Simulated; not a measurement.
# MgS3: from a guess to a relaxed structure

Aim: relax a trial structure of MgS3 and see where it ends.

Program: an electronic-structure code. Level of theory: DFT PBE, scalar-relativistic, plane waves, PAW. These are calculated values, not measurements.

### 1 The starting structure

It takes space group R3m (No. 160, trigonal). The conventional cell has a = 4.951 Å, b = 4.951 Å, c = 14.507 Å, α = 90.00°, β = 90.00°, γ = 120.00°. Around Mg (site symmetry 3m) lie 6 S at 2.58 Å. Around S (site symmetry m) lie 4 S at 2.46 to 2.49 Å and 2 Mg at 2.58 Å.

As a file:

```cif
data_structure
_symmetry_space_group_name_H-M 'R3m:H'
_symmetry_Int_Tables_number 160
_cell_length_a 4.9508
_cell_length_b 4.9508
_cell_length_c 14.5066
_cell_angle_alpha 90.000
_cell_angle_beta 90.000
_cell_angle_gamma 120.000
_cell_volume 307.93
loop_
_atom_site_label
_atom_site_type_symbol
_atom_site_symmetry_multiplicity
_atom_site_Wyckoff_symbol
_atom_site_fract_x
_atom_site_fract_y
_atom_site_fract_z
_atom_site_occupancy
Mg1 Mg 3 a 0.66667 0.33333 0.02947 1
S1 S 9 b 0.16742 0.83258 0.07951 1
```

The cell is invented: random cell by space group and Wyckoff sites (R3m, No. 160). Its size is a rough estimate.

### 2 The guess as it stands, on a coarse mesh

input.yaml

```yaml
crystal:
  lattice:
    - [2.47540146, 1.4291737, 4.83552865]
    - [-2.47540146, 1.4291737, 4.83552865]
    - [0.0, -2.8583474, 4.83552865]
  atoms:
    - { symbol: Mg, position: [0.3038629, 0.3038629, 0.3038629] }
    - { symbol: S, position: [0.75307304, 0.25533516, 0.75307304] }
    - { symbol: S, position: [0.75307304, 0.75307304, 0.25533516] }
    - { symbol: S, position: [0.25533516, 0.75307304, 0.75307304] }
basis:
  ecutwfc: 420
kpoints:
  mp_grid: { grid: [6, 6, 6] }
hamiltonian:
  xc: pbe
scf:
  occupations: { method: gaussian, width: 0.1 }
  lower_state_search: "off"
output:
  forces: true
  stress: true
  eigenvalues: true
```

Launch:

```console
> dft run input.yaml --threads 1 --pin off --max-ram 2560MiB --backend cpu --events-out ev --progress --plain --runs-dir out
```

The program printed, cut to the lines that bear on the results:

```text
[...]
SCF converged after 6 iterations
Free energy (F): -4629.294356 eV
[...]
E sigma→0 (E₀):  -4629.288165 eV
Entropy (-TS):   -0.012381 eV (-3.095 meV/atom)
Fermi energy:    4.207452 eV
[...]
--- Forces (eV/Å), atoms counted from 1 ---
  atom   1  Mg     0.00000000    -0.00000000     0.14299275
  atom   2  S      0.09178311    -0.05299100    -0.04763709
  atom   3  S      0.00000000     0.10598201    -0.04763709
  atom   4  S     -0.09178311    -0.05299100    -0.04763709
[...]
--- Stress (GPa, compression-positive) ---
        7.640279      -0.000000      -0.000000
       -0.000000       7.640279       0.000000
       -0.000000       0.000000      -1.108219
  P = ⅓ Tr σ = 4.7241 GPa (47.241 kbar)
--- Band table (eV; the first three rows and the last of 32) ---
  k-point 0: bands = ["-73.0330", "-39.8619", "-39.7516", "-39.7516", "-11.9444", "-6.8778", "-6.8778", "-3.9493", "-1.8778", "-1.8778", "-0.4687", "3.3559", "3.3559", "4.1524", "6.4831", "6.6375", "8.3280", "8.3280"]
[...]
```

Wall time 5.3 s (1 thread of Intel Xeon Platinum 8488C (Sapphire Rapids), shared host); peak memory 0.39 GiB.

Read-out: pressure 4.7 GPa, largest force 0.14 eV/Å, gap on this mesh none (metal). A guess like this is first relaxed loosely on the coarse mesh.

### 3 Rough relaxation on the coarse mesh

input.yaml, as its differences from that of step 2:

```diff
@@ -23 +23,6 @@
   eigenvalues: true
+relax:
+  adjacent_minimum: "off"
+  f_tol: 0.04
+  max_steps: 70
+  cell: { stress_tol: 0.4 }
```

Launch:

```console
> dft run input.yaml --threads 1 --pin off --max-ram 2560MiB --backend cpu --events-out ev --progress --plain --runs-dir out
```

The program printed:

```text
Warning: RAYON_NUM_THREADS=1 ignored (pool sized by the plan → 1); use --threads N
Engine: dft, x86_64-unknown-linux-gnu
Pseudopotentials: kind: paw
Pseudopotential: Mg, paw, valence charge 10, recommended cutoff 420 eV (normal), Mg.paw
Pseudopotential: S, paw, valence charge 6, recommended cutoff 420 eV (normal), S.paw
Functional definition: PBE
  parameter kappa = 0.804
  parameter beta = 0.06672455060314922
  exchange = pbe_x(kappa = kappa, mu = beta*pi^2/3)
  correlation = pbe_c(beta = beta)
Crystal: 4 atoms, lattice volume = 102.642 Å³
Basis set: ecut = 420 eV, 2021 PW (Γ), exchange–correlation on 80×80×80 points (8 copies of the dense FFT grid, shifted against one another)
Bands: 18, of which v1, the nominal top of the filled ones, is band 14 counted from 1 (13 counted from 0)
Symmetry: 6 space group operations
Space group: R3m (ITA 160), of the structure as read, at distance tolerance 4.7e-5 Å
k-points: 32 of 216 (time reversal used)
Non-local potential: Mg, projectors of the file, l = 0: 3, l = 1: 2, l = 2: 1
Non-local potential: S, projectors of the file, l = 0: 2, l = 1: 2, l = 2: 2
PAW form: soft (Blöchl's): semilocal exchange-correlation on the pseudo side does not see the compensation charge
PAW one-centre angular grid: Mg, 110 points (default); XC on 64 Gauss nodes
PAW one-centre angular grid: S, 110 points (default); XC on 64 Gauss nodes
Initial density: superposition of atomic densities (neutral atoms: chi_scale 0, normalization atom), corrected by the library's trained network
Initial wavefunctions: pseudopotential atomic-orbital guess
Functional: x = pbe(κ = 0.804, μ = 0.2195149727645171), c = pbe(β = 0.06672455060314922)
SCF iter   1: F=—  HF=-4629.311296 eV  |F-HF|=—  |Δ(HF+E_count)|=         —  Δρ=6.40e-3  dr2=5.49e-2  ethr=1.77e-3  ⟨swp⟩=6.0  Hψ=3130  notcnv=0
preconditioner: auto → LDOS  [insulator: Δε(μ)=0.179 eV  Ē_g=8.981 eV  σ=0.100 eV  W_gap=0.78  n_scr=14 (ndim 8)  ℏωp=16.4 eV  f_vac=0.223  D(μ)=2.40/eV (n_scr^D=14)  ε∞_Penn≈4.3  β→1.0]
SCF iter   2: F=—  HF=-4629.296606 eV  |F-HF|=—  |Δ(HF+E_count)|=   1.47e-2  Δρ=2.44e-3  dr2=9.02e-3  ethr=1.96e-4  ⟨swp⟩=2.0  Hψ=1276  notcnv=0  defer=4
SCF iter   3: F=—  HF=-4629.294686 eV  |F-HF|=—  |Δ(HF+E_count)|=   1.92e-3  Δρ=7.86e-4  dr2=1.29e-3  ethr=3.22e-5  ⟨swp⟩=2.1  Hψ=875  notcnv=0  defer=4
SCF iter   4: F=—  HF=-4629.294336 eV  |F-HF|=—  |Δ(HF+E_count)|=   3.50e-4  Δρ=1.36e-4  dr2=2.26e-5  ethr=4.62e-6  ⟨swp⟩=2.0  Hψ=801  notcnv=0  defer=4
SCF iter   5: F=—  HF=-4629.294355 eV  |F-HF|=—  |Δ(HF+E_count)|=   1.95e-5  Δρ=2.30e-5  dr2=5.99e-7  ethr=8.07e-8  ⟨swp⟩=2.1  Hψ=865  notcnv=0  defer=4
SCF iter   6: F=-4629.294356 eV  HF=-4629.294356 eV  |F-HF|=8.12e-9  |Δ(HF+E_count)|=   1.91e-7  Δρ=5.26e-6  dr2=3.71e-8  ethr=3.57e-10  ⟨swp⟩=7.4  Hψ=3148  notcnv=0
SCF 1 converged in 6 iterations: F = -4629.294356 eV  dr2 = 3.71e-8
relax step   1: F+E_penalty+E_count = -4629.29435552 eV  Δ(F+E_penalty+E_count) = +0.000e0 eV  max|allowed force component| = 1.430e-1 eV/Å  Δτ_max = 0.0000 Å  P = +4.724 GPa  Ω = 102.642 Å³  (6 SCF iters, dr2 threshold 1.00e-7 eV, accepted)
Crystal: 4 atoms, lattice volume = 103.808 Å³
Basis set: ecut = 420 eV, 2073 PW (Γ), exchange–correlation on 80×80×80 points (8 copies of the dense FFT grid, shifted against one another)
Initial density: handed on by an earlier stage of this run
Initial wavefunctions: those handed on with the density
iter 1 solved again at ethr=6.43e-5 eV; its pass at ethr=3.10e-3 eV (dr2=1.80e-2 eV) is discarded
SCF iter   1: F=—  HF=-4629.485226 eV  |F-HF|=—  |Δ(HF+E_count)|=         —  Δρ=3.54e-3  dr2=1.83e-2  ethr=6.43e-5  ⟨swp⟩=1.6  Hψ=3726  notcnv=0
preconditioner: auto → LDOS  [insulator: Δε(μ)=0.256 eV  Ē_g=8.643 eV  σ=0.100 eV  W_gap=0.81  n_scr=14 (ndim 8)  ℏωp=16.3 eV  f_vac=0.193  D(μ)=2.40/eV (n_scr^D=14)  ε∞_Penn≈4.6  β→1.0]
SCF iter   2: F=—  HF=-4629.480334 eV  |F-HF|=—  |Δ(HF+E_count)|=   4.89e-3  Δρ=1.23e-3  dr2=2.28e-3  ethr=6.43e-5  ⟨swp⟩=2.0  Hψ=1014  notcnv=0
SCF iter   3: F=—  HF=-4629.480009 eV  |F-HF|=—  |Δ(HF+E_count)|=   3.25e-4  Δρ=3.90e-4  dr2=2.69e-4  ethr=8.14e-6  ⟨swp⟩=2.0  Hψ=886  notcnv=0
SCF iter   4: F=—  HF=-4629.479944 eV  |F-HF|=—  |Δ(HF+E_count)|=   6.53e-5  Δρ=7.24e-5  dr2=4.31e-6  ethr=9.61e-7  ⟨swp⟩=2.0  Hψ=802  notcnv=0
SCF iter   5: F=-4629.479949 eV  HF=-4629.479949 eV  |F-HF|=1.61e-7  |Δ(HF+E_count)|=   5.47e-6  Δρ=2.00e-5  dr2=3.70e-7  ethr=1.43e-9  ⟨swp⟩=7.2  Hψ=3201  notcnv=0
SCF 2 converged in 5 iterations: F = -4629.479949 eV  dr2 = 3.70e-7
relax step   2: F+E_penalty+E_count = -4629.47994946 eV  Δ(F+E_penalty+E_count) = -1.856e-1 eV  max|allowed force component| = 9.083e-2 eV/Å  Δτ_max = 0.0200 Å  P = +1.225 GPa  Ω = 103.808 Å³  energy of the carried Pulay correction = -3.184e-5 eV  (5 SCF iters, dr2 threshold 4.00e-7 eV, accepted)
Crystal: 4 atoms, lattice volume = 101.086 Å³
Basis set: ecut = 420 eV, 1983 PW (Γ), exchange–correlation on 80×80×80 points (8 copies of the dense FFT grid, shifted against one another)
iter 1 solved again at ethr=5.25e-5 eV; its pass at ethr=3.10e-3 eV (dr2=1.47e-2 eV) is discarded
SCF iter   1: F=—  HF=-4629.556389 eV  |F-HF|=—  |Δ(HF+E_count)|=         —  Δρ=3.46e-3  dr2=1.46e-2  ethr=5.25e-5  ⟨swp⟩=2.0  Hψ=3638  notcnv=0
preconditioner: auto → LDOS  [insulator: Δε(μ)=0.256 eV  Ē_g=8.482 eV  σ=0.100 eV  W_gap=0.80  n_scr=14 (ndim 8)  ℏωp=16.5 eV  f_vac=0.116  D(μ)=2.38/eV (n_scr^D=14)  ε∞_Penn≈4.8  β→1.0]
SCF iter   2: F=—  HF=-4629.554367 eV  |F-HF|=—  |Δ(HF+E_count)|=   2.02e-3  Δρ=9.83e-4  dr2=1.47e-3  ethr=5.21e-5  ⟨swp⟩=2.0  Hψ=1084  notcnv=0
SCF iter   3: F=—  HF=-4629.554151 eV  |F-HF|=—  |Δ(HF+E_count)|=   2.16e-4  Δρ=2.06e-4  dr2=5.25e-5  ethr=5.25e-6  ⟨swp⟩=2.0  Hψ=962  notcnv=0
SCF iter   4: F=—  HF=-4629.554160 eV  |F-HF|=—  |Δ(HF+E_count)|=   8.55e-6  Δρ=9.36e-5  dr2=1.38e-5  ethr=1.87e-7  ⟨swp⟩=2.0  Hψ=995  notcnv=0
SCF iter   5: F=-4629.554158 eV  HF=-4629.554158 eV  |F-HF|=1.94e-7  |Δ(HF+E_count)|=   1.61e-6  Δρ=1.88e-5  dr2=2.05e-7  ethr=1.43e-9  ⟨swp⟩=4.2  Hψ=2996  notcnv=0
SCF 3 converged in 5 iterations: F = -4629.554158 eV  dr2 = 2.05e-7
relax step   3: F+E_penalty+E_count = -4629.55415824 eV  Δ(F+E_penalty+E_count) = -7.421e-2 eV  max|allowed force component| = 1.523e-1 eV/Å  Δτ_max = 0.0196 Å  P = -0.529 GPa  Ω = 101.086 Å³  energy of the carried Pulay correction = +4.306e-5 eV  (5 SCF iters, dr2 threshold 4.00e-7 eV, accepted)
[... from here on, the SCF cycles and remarks between the steps are left out ...]
relax step   4: F+E_penalty+E_count = -4629.63777146 eV  Δ(F+E_penalty+E_count) = -8.361e-2 eV  max|allowed force component| = 2.920e-1 eV/Å  Δτ_max = 0.0697 Å  P = -1.266 GPa  Ω = 96.381 Å³  energy of the carried Pulay correction = +1.773e-4 eV  (6 SCF iters, dr2 threshold 4.00e-7 eV, accepted)
relax step   5: F+E_penalty+E_count = -4629.77070873 eV  Δ(F+E_penalty+E_count) = -1.329e-1 eV  max|allowed force component| = 5.210e-1 eV/Å  Δτ_max = 0.0985 Å  P = -1.646 GPa  Ω = 91.038 Å³  energy of the carried Pulay correction = +3.377e-4 eV  (6 SCF iters, dr2 threshold 4.00e-7 eV, accepted)
relax step   6: F+E_penalty+E_count = -4629.97125491 eV  Δ(F+E_penalty+E_count) = -2.005e-1 eV  max|allowed force component| = 8.034e-1 eV/Å  Δτ_max = 0.1350 Å  P = -1.660 GPa  Ω = 85.409 Å³  energy of the carried Pulay correction = +5.166e-4 eV  (6 SCF iters, dr2 threshold 4.00e-7 eV, accepted)
relax step   7: F+E_penalty+E_count = -4630.20347183 eV  Δ(F+E_penalty+E_count) = -2.322e-1 eV  max|allowed force component| = 8.686e-1 eV/Å  Δτ_max = 0.1902 Å  P = -1.349 GPa  Ω = 81.274 Å³  energy of the carried Pulay correction = +6.550e-4 eV  (6 SCF iters, dr2 threshold 4.00e-7 eV, accepted)
relax step   8: F+E_penalty+E_count = -4630.35434040 eV  Δ(F+E_penalty+E_count) = -1.509e-1 eV  max|allowed force component| = 5.065e-1 eV/Å  Δτ_max = 0.1957 Å  P = -0.300 GPa  Ω = 79.238 Å³  energy of the carried Pulay correction = +7.255e-4 eV  (6 SCF iters, dr2 threshold 4.00e-7 eV, accepted)
relax step   9: F+E_penalty+E_count = -4630.39420698 eV  Δ(F+E_penalty+E_count) = -3.987e-2 eV  max|allowed force component| = 1.462e-1 eV/Å  Δτ_max = 0.1953 Å  P = +0.461 GPa  Ω = 80.060 Å³  energy of the carried Pulay correction = +6.969e-4 eV  (6 SCF iters, dr2 threshold 4.00e-7 eV, accepted)
relax step  10: F+E_penalty+E_count = -4630.39841601 eV  Δ(F+E_penalty+E_count) = -4.209e-3 eV  max|allowed force component| = 3.891e-2 eV/Å  Δτ_max = 0.0287 Å  P = -0.034 GPa  Ω = 80.228 Å³  energy of the carried Pulay correction = +6.911e-4 eV  (5 SCF iters, dr2 threshold 4.00e-7 eV, accepted)
Basis set: ecut = 420 eV, 1607 PW (Γ), exchange–correlation on 64×64×64 points (8 copies of the dense FFT grid, shifted against one another)
Initial wavefunctions: pseudopotential atomic-orbital guess (no wavefunctions were taken with the density)
iter 1 solved again at ethr=4.11e-7 eV; its pass at ethr=3.10e-3 eV (dr2=1.15e-4 eV) is discarded
SCF iter   1: F=—  HF=-4630.398049 eV  |F-HF|=—  |Δ(HF+E_count)|=         —  Δρ=8.58e-5  dr2=4.64e-7  ethr=4.11e-7  ⟨swp⟩=3.1  Hψ=4597  notcnv=0
preconditioner: auto → LDOS  [metal: Δε(μ)=0.015 eV  Ē_g=9.029 eV  σ=0.100 eV  W_gap=0.09  n_scr=14 (ndim 8)  ℏωp=18.5 eV  f_vac=0.027  D(μ)=3.98/eV (n_scr^D=32)  β→1.0]
SCF iter   2: F=—  HF=-4630.398110 eV  |F-HF|=—  |Δ(HF+E_count)|=   6.10e-5  Δρ=6.20e-6  dr2=1.97e-8  ethr=1.66e-9  ⟨swp⟩=2.0  Hψ=1023  notcnv=0
SCF iter   3: F=—  HF=-4630.398110 eV  |F-HF|=—  |Δ(HF+E_count)|=   4.38e-9  Δρ=2.94e-6  dr2=6.37e-9  ethr=9.14e-12  ⟨swp⟩=7.0  Hψ=3071  notcnv=0
SCF iter   4: F=-4630.398110 eV  HF=-4630.398110 eV  |F-HF|=4.09e-10  |Δ(HF+E_count)|=   2.27e-9  Δρ=1.04e-6  dr2=3.90e-10  ethr=9.14e-12  ⟨swp⟩=4.0  Hψ=1927  notcnv=0
SCF 11 converged in 4 iterations: F = -4630.398110 eV  dr2 = 3.90e-10
relax step  11: F+E_penalty+E_count = -4630.39811043 eV  Δ(F+E_penalty+E_count) = +3.056e-4 eV  max|allowed force component| = 3.901e-2 eV/Å  Δτ_max = 0.0000 Å  P = -0.033 GPa  Ω = 80.228 Å³  stress off target by 5.01e-2 GPa  SCF on the basis re-selected at this cell (its energy is not comparable with the rows above)  (4 SCF iters)
basis re-selected at this cell: Δ(F+E_penalty+E_count) = +3.056e-4 eV, ΔP = +0.001 GPa vs the last step (what re-selecting the basis moved, of the pressure what is left beyond the Pulay correction that the steps carried, after the strain that the cell walked since its last selection, with what the two solves' SCF thresholds leave and, on support functions, any second-order correction that the steps lacked; it is no measure of the basis error at this ecutwfc). The dense FFT grid was sized anew with the basis: this SCF ran on 32×32×32 points, the steps before it on 40×40×40, so part of this shift can come from that change (see relax.cell in the input reference). This SCF's stress stands 5.01e-2 GPa from its target on what of the cell is left free (relax.cell.stress_tol is 4.00e-1 GPa) and its largest allowed force component is 3.90e-2 eV/Å (relax.f_tol is 4.00e-2 eV/Å): within both
SCF converged after 4 iterations
Free energy (F): -4630.398110 eV
Harris-Foulkes:  -4630.398110 eV  (|F-HF|=4.09e-10)
Internal energy: -4630.378194 eV  (E = F + TS)
E sigma→0 (E₀):  -4630.388152 eV
Entropy (-TS):   -0.019917 eV (-4.979 meV/atom)
Fermi energy:    6.230844 eV
--- Per-component energies (eV) ---
  E_band       = -361.196354
  E_kinetic    = 392.946092
  E_local      = -2052.686667  (includes V_loc(G=0)·N_el)
  E_nonlocal   = 182.427959
  E_hartree    = 729.386319
  E_xc         = -319.149325
  E_vxc        = -298.191056  (∫ρ·V_xc dr)
  E_paw        = -2093.738840  (= ΣΔE_a)
  E_vpaw       = -44.464637  (= ΣTr[D̂ρ^β])
  E_aug_tail   = 0.000001  (compensation charges beyond the density's cutoff)
  E_ewald      = -1469.563732
  E_smearing   = -0.019917  (= −TS)
  E_closure    = -0.000000  (closes the sum)
  Σ components = -4630.398110   (vs F -4630.398110, Δ=0.00e0)
--- Forces (eV/Å), atoms counted from 1 ---
  atom   1  Mg     0.00000000    -0.00000000     0.01300052
  atom   2  S      0.03378220    -0.01950416    -0.00433146
  atom   3  S      0.00000000     0.03900833    -0.00433146
  atom   4  S     -0.03378220    -0.01950416    -0.00433146
  max |Σ_I F_I| component: 6.14e-6 eV/Å
--- Stress (GPa, compression-positive) ---
       -0.050057       0.000000      -0.000000
        0.000000      -0.050057      -0.000000
       -0.000000       0.000000       0.002538
  P = ⅓ Tr σ = -0.0325 GPa (-0.325 kbar)
--- Band table (eV; the first three rows and the last of 32) ---
  k-point 0: bands = ["-70.3491", "-37.1107", "-37.0975", "-37.0975", "-9.2857", "-4.7247", "-4.7247", "-1.2263", "1.2442", "1.2442", "3.0333", "4.6101", "4.6101", "6.7447", "8.3694", "9.6475", "9.6475", "10.3543"]
  k-point 1: bands = ["-70.3491", "-37.1107", "-37.0975", "-37.0975", "-9.1209", "-5.3495", "-4.7698", "-0.5698", "1.2808", "1.5941", "3.0059", "4.3240", "4.4491", "7.3377", "7.6224", "8.5401", "9.4901", "10.3667"]
  k-point 2: bands = ["-70.3491", "-37.1108", "-37.0976", "-37.0975", "-8.6604", "-6.4412", "-4.8546", "0.1269", "1.9913", "2.5724", "3.0986", "3.8007", "4.1703", "5.8927", "6.3889", "8.5437", "9.4442", "10.2669"]
  k-point 31: bands = ["-70.3491", "-37.1110", "-37.0976", "-37.0976", "-8.8743", "-4.9008", "-4.9008", "-1.3824", "0.2194", "0.9674", "0.9674", "5.6145", "5.6145", "7.3991", "8.5794", "9.7784", "9.7784", "12.1515"]
--- Relaxed structure (10 steps of the walk, 10 accepted, 1 SCFs on fresh bases) ---
  F+E_penalty+E_count = -4630.39811043 eV   max|allowed force component| = 3.901e-2 eV/Å   (the final SCF, on the basis selected at the relaxed cell)
  cell:  # Å, volume = 80.2279 Å³
    - [2.5669191850390103, 1.4820114824702872, 3.514878399343544]
    - [-2.5669191850390103, 1.4820114824702872, 3.514878399343544]
    - [2.705945793634803e-33, -2.9640229649405745, 3.514878399343544]
  atoms:
    - { symbol: Mg, position: [0.3628225056831931, 0.3628225056831931, 0.3628225056831931] }
    - { symbol: S, position: [0.7355072162529269, 0.2315072018109532, 0.7355072162529269] }
    - { symbol: S, position: [0.735507216252927, 0.735507216252927, 0.23150720181095308] }
    - { symbol: S, position: [0.2315072018109532, 0.7355072162529269, 0.7355072162529269] }
```

It took 49 s on 1 thread of Intel Xeon Platinum 8488C (Sapphire Rapids), shared host; peak memory 0.46 GiB.

Step by step:

```csv
step,E - E(step 1) (eV/cell),largest force component (eV/Å),pressure (GPa),volume (Å³)
1,0.0000,0.1430,4.72,102.64
2,-0.1856,0.0908,1.22,103.81
3,-0.2598,0.1523,-0.53,101.09
4,-0.3434,0.2920,-1.27,96.38
5,-0.4764,0.5210,-1.65,91.04
6,-0.6769,0.8034,-1.66,85.41
7,-0.9091,0.8686,-1.35,81.27
8,-1.0600,0.5065,-0.30,79.24
9,-1.0999,0.1462,0.46,80.06
10,-1.1041,0.0389,-0.03,80.23
11,-1.1038,0.0390,-0.03,80.23
```

Step 1 is the start. Step 11 repeats the geometry before it on a plane-wave basis chosen anew for that cell, so its energy need not be comparable with the rows above.

Lengths and angles in the start's conventional setting:

|  | before | after | change |
| --- | --- | --- | --- |
| a (Å) | 4.951 | 5.134 | +3.7 % |
| b (Å) | 4.951 | 5.134 | +3.7 % |
| c (Å) | 14.507 | 10.545 | -27.3 % |
| volume (Å³/atom) | 25.66 | 20.06 | -21.8 % |
| shortest distance (Å) | 2.464 | 2.546 | +3.3 % |
| space group (0.01 Å) | R3m | R3m | same |

The run keeps the 6 symmetry operations of the start, so it could not have lowered the symmetry.

[end of part 1 of 2]
